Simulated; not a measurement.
# Be2C3: one candidate structure, part 3 of 3

Where does Be2C3 go from the start given, corundum type (R-3c, No. 167)?

DFT PBE, scalar-relativistic, plane waves, PAW.

### 5 Changed: ecutwfc 300 eV, occupations.method tetrahedron, width left out

Input file input.yaml:

```yaml
crystal:
  lattice:
    - [2.5463448447, 1.4701328815, 3.2792029474]
    - [-2.5463448447, 1.4701328815, 3.2792029474]
    - [0.0, -2.9402657631, 3.2792029474]
  atoms:
    - { symbol: Be, position: [0.8588508901, 0.8588508901, 0.8588508901] }
    - { symbol: Be, position: [0.6411491099, 0.6411491099, 0.6411491099] }
    - { symbol: Be, position: [0.1411491099, 0.1411491099, 0.1411491099] }
    - { symbol: Be, position: [0.3588508901, 0.3588508901, 0.3588508901] }
    - { symbol: C, position: [0.0694393798, 0.4305606202, 0.75] }
    - { symbol: C, position: [0.75, 0.0694393798, 0.4305606202] }
    - { symbol: C, position: [0.4305606202, 0.75, 0.0694393798] }
    - { symbol: C, position: [0.9305606202, 0.5694393798, 0.25] }
    - { symbol: C, position: [0.25, 0.9305606202, 0.5694393798] }
    - { symbol: C, position: [0.5694393798, 0.25, 0.9305606202] }
basis:
  ecutwfc: "300 eV"
kpoints:
  mp_grid: { grid: [12, 12, 12] }
hamiltonian:
  xc: pbe
scf:
  occupations: { method: tetrahedron }
output:
  forces: true
  eigenvalues: true
  stress: true
```

Launch:

```sh
$ dft run input.yaml --threads 1 --pin off --max-ram 2560MiB --backend cpu --events-out ev --progress --plain --runs-dir out
```

The program printed, cut to the lines that bear on the results:

```text
Warning: output.forces, output.stress, relax.cell or npt_langevin: where a Kohn–Sham band that disperses or a degenerate level is filled in part under the method tetrahedron, the forces or the stress that this run publishes need not agree with its energy (scf.occupations.method in the [...]
Warning: basis.ecutwfc = 300 eV is below the records' recommended 420 eV, and the density's cutoff is lower with it unless basis.ecutrho_ratio is high enough to keep the records' density cutoff: compare with a run at a higher cutoff
Warning: RAYON_NUM_THREADS=1 ignored (pool sized by the plan → 1); use --threads N
[...]
Pseudopotentials: kind: paw
[...]
--- Forces (eV/Å), atoms counted from 1 ---
  atom   1  Be     0.00000000    -0.00000000     0.02314887
  atom   2  Be     0.00000000     0.00000000    -0.02314887
  atom   3  Be    -0.00000000     0.00000000    -0.02314887
  atom   4  Be    -0.00000000    -0.00000000     0.02314887
  atom   5  C      0.02752129    -0.00000000     0.00000000
  atom   6  C     -0.01376064     0.02383413     0.00000000
  atom   7  C     -0.01376064    -0.02383413    -0.00000000
  atom   8  C     -0.02752129     0.00000000     0.00000000
[...]
--- Stress (GPa, compression-positive) ---
       -0.122568      -0.000000       0.000000
        0.000000      -0.122568       0.000000
        0.000000       0.000000      -1.113995
  P = ⅓ Tr σ = -0.4530 GPa (-4.530 kbar)
--- Band table (eV; the first three rows and the last of 189) ---
[... band rows left out ...]
[...]
```

It took 15 s on 1 thread of Arm Neoverse V1, shared host; peak memory 0.41 GiB.

| run | ending | energy change | pressure (GPa) | gap (eV) | force (eV/Å) | cycles | time |
| --- | --- | --- | --- | --- | --- | --- | --- |
| step 4 | converged | 0 | 0.0 | 0.00 | 0.00 | - | 2.4 min |
| variant | converged | +69.9 meV/atom (σ→0) | -0.5 | 0.00 | 0.03 | 7 | 15 s |

Changing the cutoff and smearing moves the energy by +69.9 meV/atom (σ→0 values), and the pressure goes from 0.0 to -0.5 GPa and the largest force goes from 0.00 to 0.03 eV/Å. More than one kind of setting changed, and this run alone doesn't tell their shares apart. The log warns that the cutoff is under what these potentials recommend, so the shift holds truncation error. The variant is not converged in its settings.

### 6 Results

What follows sums up all 3 parts. Changes of volume or cell count from the first structure of part 1.

Formation energies count from the elements, computed with the same settings in runs not shown here.

| quantity | value |
| --- | --- |
| cell (conventional) | a = 5.093 Å, b = 5.093 Å, c = 9.838 Å, α = 90.00°, β = 90.00°, γ = 120.00° |
| space group | R-3c (No. 167) |
| volume | 7.37 Å³/atom |
| gap on the mesh | none (metal) |
| formation energy from the elements | +1.884 eV/atom |

What this shows: The space group stayed R-3c, and from the first guess the volume went from 7.71 to 7.37 Å³/atom. The formation energy of +1.88 eV/atom is positive, so the elements lie lower than this structure; another structure of the compound can lie lower.
